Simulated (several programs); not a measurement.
**LaBi (zincblende) from semi-empirical methods to plane-wave DFT**

LaBi (zincblende), relaxed with r2SCAN in the unnamed code, was computed with several methods. The symmetry is F-43m (No. 216, cubic); a = 7.388 Å in the conventional setting, 50.41 Å³ an atom. La has 4 Bi at 3.20 Å; Bi has 4 La at 3.20 Å. These are computed values for a spin-unpolarised cell that may be hypothetical; none is a measurement.

```
CELL_PARAMETERS angstrom
0.00000 3.69402 3.69402
3.69402 0.00000 3.69402
3.69402 3.69402 0.00000
ATOMIC_POSITIONS crystal
La 0.00000 0.00000 0.00000
Bi 0.25000 0.25000 0.25000
```

Gaps and times are for a single point on this cell; volume and bulk modulus come from each method's own relaxation or energy curve at fixed shape. Times are rough, from shared hosts (Arm Neoverse V1). A dagger marks a closed or tiny gap in a crystal that DFT finds insulating: a failure of the method or a wrong SCF state. PM7 (MOPAC), GFN1-xTB (tblite), GFN2-xTB (tblite) treat a cluster of cells at its zone centre, which samples few k points: where these miss a band edge, the gap comes out too large for that reason alone. Gaps from k meshes are read at a limited set of points (mesh, symmetry points, PBE's band edges), so each method's own least gap may be somewhat smaller. xTB and the PM methods were fitted mostly to molecules, and can miss a solid's gap by electronvolts. 

| method | kind | gap (eV) | own volume (Å³/atom) | bulk modulus (GPa) | atoms computed | processor time |
| --- | --- | --- | --- | --- | --- | --- |
| PBEsol | semilocal | – | 48.59 | – | 2 | – |
| light PBE (260 eV and a coarse mesh) | light plane-wave | 1.17 d | – | – | 2 | 1 s |
| PBE | semilocal | 1.24 d | 50.82 | 29 | 2 | – |
| LDA | semilocal | 1.13 i | 47.22 | – | 2 | – |
| GFN1-xTB (tblite) | tight binding | 0.00† | 53.12 | 13 | cluster | – |
| GFN2-xTB (tblite) | tight binding | 0.00† | – | – | cluster | – |
| r2SCAN | semilocal | 1.48 d | 50.41 | 32 | 2 | – |
| PBE+SOC | semilocal | 0.84 i | – | – | 2 | – |
| LC-ωPBE | hybrid | 5.90 d | – | – | 2 | – |
| PM7 (MOPAC) | semi-empirical | 2.95 | – | – | cluster | – |
| PBE0 | hybrid | 2.38 d | – | – | 2 | – |
| HSE06 | hybrid | 1.74 d | 50.17 | – | 2 | – |
| DDH-PBE0 | hybrid | 1.73 d | – | – | 2 | – |
| r2SCAN0 | hybrid | 2.55 d | – | – | 2 | – |
| HSE06+SOC | hybrid | 1.29 i | – | – | 2 | – |

Against HSE06 (1.74 eV) and with closed or daggered gaps left aside, the nearest gap at the points sampled is that of DDH-PBE0 (-0.01 eV) and the farthest that of LC-ωPBE (+4.16 eV). HSE06 is only a yardstick of convenience, and nearness to it can be luck.

Volumes against r2SCAN's: PBEsol -3.6 %, PBE +0.8 %, LDA -6.3 %, GFN1-xTB (tblite) +5.4 %, HSE06 -0.5 %.

Runs without a result: GLLB-SC (GPAW) (single point), PBE/single zeta (GPAW) (single point).

Only the rows marked +SOC include spin-orbit coupling.
